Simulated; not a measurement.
# SnPt: the cost of one run

Program: an electronic-structure code. Level of theory: DFT PBEsol, scalar-relativistic. These are calculated values, not measurements.

**1. Starting point**

Symmetry: P6_3/mmc, No. 194, hexagonal system. The conventional cell has a = 4.101 Å, b = 4.101 Å, c = 5.441 Å, α = 90.00°, β = 90.00°, γ = 120.00°. Around Sn (site symmetry -6m2) lie 6 Pt at 2.73 Å. Pt (site symmetry -3m) has 2 Pt at 2.72 Å and 6 Sn at 2.73 Å in its first shell of neighbours.

As a file:

```cif
data_structure
_symmetry_space_group_name_H-M 'P 1'
_symmetry_Int_Tables_number 1
_cell_length_a 4.1014
_cell_length_b 4.1014
_cell_length_c 5.4405
_cell_angle_alpha 90.000
_cell_angle_beta 90.000
_cell_angle_gamma 120.000
_cell_volume 79.26
loop_
_atom_site_label
_atom_site_type_symbol
_atom_site_fract_x
_atom_site_fract_y
_atom_site_fract_z
_atom_site_occupancy
Sn1 Sn 0.33333 0.66667 0.25000 1
Sn2 Sn 0.66667 0.33333 0.75000 1
Pt1 Pt 0.00000 0.00000 0.00000 1
Pt2 Pt 0.00000 0.00000 0.50000 1
```

Atoms are numbered in the order of the input: Sn1, Sn2, Pt3, Pt4.

**2. Volume × 0.96, LAPW**

Contents of input.yaml:

```yaml
crystal:
  lattice:
    - [4.0459703368, 0.0, 0.0]
    - [-2.0229851685, 3.5039130946, 0.0]
    - [0.0, 0.0, 5.3669707162]
  atoms:
    - { symbol: Sn, position: [0.3333333333, 0.6666666667, 0.25] }
    - { symbol: Sn, position: [0.6666666667, 0.3333333333, 0.75] }
    - { symbol: Pt, position: [0.0, 0.0, 0.0] }
    - { symbol: Pt, position: [0.0, 0.0, 0.5] }
kpoints:
  mp_grid: { grid: [9, 9, 6] }
  band_path:
    path:
      - [0.0, 0.0, 0.0]
      - [0.5, 0.0, 0.0]
      - [0.3333333333, 0.3333333333, 0.0]
      - [0.0, 0.0, 0.0]
      - [0.0, 0.0, 0.5]
      - [0.5, 0.0, 0.5]
      - [0.3333333333, 0.3333333333, 0.5]
      - [0.0, 0.0, 0.5]
      - [0.5, 0.0, 0.5]
    npoints: 5
scf:
  occupations: { method: fermi_dirac, width: 0.08 }
hamiltonian:
  xc: pbesol
  pseudopotentials: { kind: all_electron, lapw: { basis_error: 0.0005 } }
output:
  forces: true
  stress: true
  eigenvalues: true
```

Started as:

```sh
$ dft run input.yaml --threads 1 --pin off --max-ram 4096MiB --backend cpu --events-out ev --progress --plain --runs-dir out
```

Q: Estimate wall time and peak memory on 1 thread of Arm Neoverse V1, shared host.

About 1.9 min, with a peak of 0.85 GiB.
